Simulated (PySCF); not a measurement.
# VNHClF2 (SMILES [NH]=[V]([F])([F])[Cl]) at 6 levels

We compute a comparison of 6 runs (HF/3-21G, HF/def2-SVP, B3LYP/6-31G*, TPSSh/def2-TZVP, MP2/def2-SVP) of VNHClF2. The job is set up through a Python script.

The calculation is run with PySCF 2.14.0.

**1. The molecule**

The species is VNHClF2 (6 atoms), meant as a singlet with charge 0. As SMILES, `[NH]=[V]([F])([F])[Cl]`. The shape is that of a PBE0-D4/def2-TZVP optimisation.

Bond lengths: N1–V2 1.590 Å, V2–F3 1.722 Å, V2–F4 1.722 Å, V2–Cl5 2.144 Å, N1–H6 1.012 Å. Angles: N1–V2–F3 108.3°, N1–V2–F4 108.3°, N1–V2–Cl5 107.1°, F3–V2–F4 111.2°, F3–V2–Cl5 110.9°, F4–V2–Cl5 110.9°, V2–N1–H6 179.6°.

**2. Energy and forces at HF/3-21G (run 1)**

File job.py:

```python
import pyscf.grad
from pyscf import gto

mol = gto.M(
    atom=[
    ('N', (-0.811400, 0.382400, 0.744700)),
    ('V', (0.294900, -0.231700, -0.217800)),
    ('F', (1.697600, -0.576300, 0.719700)),
    ('F', (-0.343000, -1.662500, -0.932800)),
    ('Cl', (0.720300, 1.244900, -1.713600)),
    ('H', (-1.516200, 0.779100, 1.353800)),
],
    verbose=3,
    charge=0,
    basis='3-21g',
    max_memory=1860,
    spin=0,
)

mf = mol.RHF()
mf.conv_tol = 1e-10
mf.kernel()
if not mf.converged:
    mf = mf.newton().run(mf.mo_coeff, mf.mo_occ)

etot = mf.e_tot
print('E = %.10f Eh' % etot)
grad = mf.Gradients().kernel()
mf.analyze()
```

Started as:

```
$ OMP_NUM_THREADS=1 python job.py
```

The program printed:

```text
converged SCF energy = -1648.15922153539
[... 19 lines left out ...]
MO #9   energy= -15.6031970603064  occ= 2
[... 11 lines left out ...]
MO #21  energy= -1.0933023795987   occ= 2
[... 11 lines left out ...]
MO #33  energy= -0.455227732157345 occ= 2
[... 11 lines left out ...]
MO #45  energy= 0.351878142322607  occ= 0
[... 11 lines left out ...]
MO #57  energy= 1.91717967071483   occ= 0
[... 11 lines left out ...]
MO #69  energy= 3.86731259780278   occ= 0
[... 7 lines left out ...]
Dipole moment(X, Y, Z, Debye): -2.74506,  0.50885,  3.05419
```

Wall time 6.3 s (1 thread of Intel Xeon at 2.70GHz, shared host); peak memory 0.14 GiB.

**3. Energy and forces at HF/def2-SVP (run 2)**

File calc.py:

```python
from pyscf import gto, scf

molecule = gto.M(
    atom='''
N   -0.811400   0.382400   0.744700
V    0.294900  -0.231700  -0.217800
F    1.697600  -0.576300   0.719700
F   -0.343000  -1.662500  -0.932800
Cl   0.720300   1.244900  -1.713600
H   -1.516200   0.779100   1.353800
''',
    charge=0,
    basis='def2-svp',
    verbose=4,
    max_memory=1860,
)

hf = scf.RHF(molecule)
hf.conv_tol = 1e-10
hf.kernel()
if not hf.converged:
    hf = hf.newton().run(hf.mo_coeff, hf.mo_occ)

e_final = hf.e_tot
print(f'total energy: {e_final:.8f} hartree')
grad = hf.nuc_grad_method().kernel()
hf.analyze()
```

Started as:

```
$ OMP_NUM_THREADS=1 python calc.py
```

The program printed:

```text
PySCF version 2.14.0

[... 110 lines left out ...]
MO #6   energy= -20.4171323222464  occ= 2
[... 17 lines left out ...]
MO #24  energy= -0.689006969962529 occ= 2
[... 17 lines left out ...]
MO #42  energy= 0.357655862009492  occ= 0
[... 17 lines left out ...]
MO #60  energy= 1.23976444919552   occ= 0
[... 17 lines left out ...]
MO #78  energy= 2.32357420924053   occ= 0
[... 17 lines left out ...]
MO #96  energy= 3.83866013945254   occ= 0
[... 105 lines left out ...]
Dipole moment(X, Y, Z, Debye): -2.44389,  1.49572,  2.03382
```

Run time: 17 s. Hardware: 1 thread of Intel Xeon at 2.70GHz, shared host; peak memory 0.2 GiB.

Runs 3 to 4 aren't shown in full; the table further down has their settings and results.

**4. Energy and forces at TPSSh/def2-TZVP (run 5)**

File job.py:

```python
# [NH]=[V]([F])([F])[Cl]
import pyscf.grad
from pyscf import gto, dft

mol = gto.M(
    atom='''
N   -0.811400   0.382400   0.744700
V    0.294900  -0.231700  -0.217800
F    1.697600  -0.576300   0.719700
F   -0.343000  -1.662500  -0.932800
Cl   0.720300   1.244900  -1.713600
H   -1.516200   0.779100   1.353800
''',
    spin=0,
    basis='def2-tzvp',
    verbose=4,
    charge=0,
    max_memory=1860,
)

mf = dft.RKS(mol, xc='tpssh')
mf.grids.level = 5
mf.conv_tol = 1e-10
mf.kernel()
if not mf.converged:
    mf = mf.newton().run(mf.mo_coeff, mf.mo_occ)

e_tot = mf.e_tot
print('Final energy', e_tot)
grad = mf.Gradients().kernel()
dip = mf.dip_moment()
pop, q = mf.mulliken_pop()
```

Started as:

```
$ OMP_NUM_THREADS=1 python job.py
```

The program printed:

```text
PySCF version 2.14.0

[... 81 lines left out ...]
converged SCF energy = -1659.58062797335
Final energy -1659.580627973352
[... 13 lines left out ...]
Dipole moment(X, Y, Z, Debye): -1.61228,  1.00914,  1.32700
[... 188 lines left out ...]
charge of    5H =      0.25445
```

Wall time 3.2 min (1 thread of Intel Xeon at 2.70GHz, shared host); peak memory 2.5 GiB.

**5. Energy and gradient at MP2/def2-SVP (run 6)**

File calc.py:

```python
from pyscf import gto, scf, mp

molecule = gto.M(
    atom=[
    ('N', (-0.811400, 0.382400, 0.744700)),
    ('V', (0.294900, -0.231700, -0.217800)),
    ('F', (1.697600, -0.576300, 0.719700)),
    ('F', (-0.343000, -1.662500, -0.932800)),
    ('Cl', (0.720300, 1.244900, -1.713600)),
    ('H', (-1.516200, 0.779100, 1.353800)),
],
    verbose=4,
    basis='def2-svp',
    max_memory=1860,
)

calc0 = scf.RHF(molecule)
calc0.conv_tol = 1e-10
calc0.kernel()
if not calc0.converged:
    calc0 = calc0.newton().run(calc0.mo_coeff, calc0.mo_occ)

pt = mp.MP2(calc0, frozen=13).run()
etot = pt.e_tot
print(f'total energy: {etot:.8f} hartree')
grad = pt.nuc_grad_method().kernel()
calc0.analyze()
```

Started as:

```
$ OMP_NUM_THREADS=1 python calc.py
```

The program printed:

```text
PySCF version 2.14.0

[... 115 lines left out ...]
MO #6   energy= -20.4171323222464  occ= 2
[... 17 lines left out ...]
MO #24  energy= -0.689006969962529 occ= 2
[... 17 lines left out ...]
MO #42  energy= 0.357655862009492  occ= 0
[... 17 lines left out ...]
MO #60  energy= 1.23976444919552   occ= 0
[... 17 lines left out ...]
MO #78  energy= 2.32357420924053   occ= 0
[... 17 lines left out ...]
MO #96  energy= 3.83866013945254   occ= 0
[... 105 lines left out ...]
Dipole moment(X, Y, Z, Debye): -2.44389,  1.49572,  2.03382
```

It took 22 s on 1 thread of Intel Xeon at 2.70GHz, shared host; peak memory 1 GiB.

**6. Overview of the runs**

```csv
run,level,integration grid,Cartesian functions,frozen core orbitals,energy (Eh),dipole moment (D) of the reference,HOMO energy (eV),LUMO energy (eV),wall time
1,HF/3-21G,–,no,–,-1648.159222,4.14,-12.39,0.01,6.3 s
2,HF/def2-SVP,–,no,–,-1655.811004,3.51,-12.32,0.15,17 s
3,B3LYP/6-31G* (spherical functions),5,no,–,-1659.328908,2.55,-8.66,-3.59,62 s
4,B3LYP/6-31G* (Cartesian functions),5,yes,–,-1659.348728,2.43,-8.62,-3.45,75 s
5,TPSSh/def2-TZVP,5,no,–,-1659.580628,2.32,-8.34,-4.03,3.2 min
6,MP2/def2-SVP,–,no,13,-1656.992229,3.51,-12.32,0.15,22 s
```

**7. What came out**

| quantity | value |
| --- | --- |
| run 6: total energy | -1656.99223 Eh |
| run 6: dipole moment (Hartree–Fock density) | 3.51 D |
| run 6: HOMO energy (Hartree–Fock orbitals) | -12.32 eV |
| run 6: LUMO energy (Hartree–Fock orbitals) | 0.15 eV |
| run 6: HOMO–LUMO gap (Hartree–Fock orbitals) | 12.47 eV |
| run 6: correlation energy (13 core orbitals frozen) | -1181.2 mEh |
| run 6: largest force on an atom | 5.075 eV/Å |

In words: Among the runs that give it from their own density at one geometry, the dipole moment runs from 2.32 D (TPSSh/def2-TZVP) to 4.14 D (HF/3-21G). The two ends differ in method and basis. Among the like runs compared (one geometry, species and surroundings), the HOMO–LUMO gap runs from 4.30 eV (TPSSh/def2-TZVP) to 12.47 eV (HF/def2-SVP). Totals of different functionals can't be ranked against each other. All runs together took 6.2 min, the longest 3.2 min.
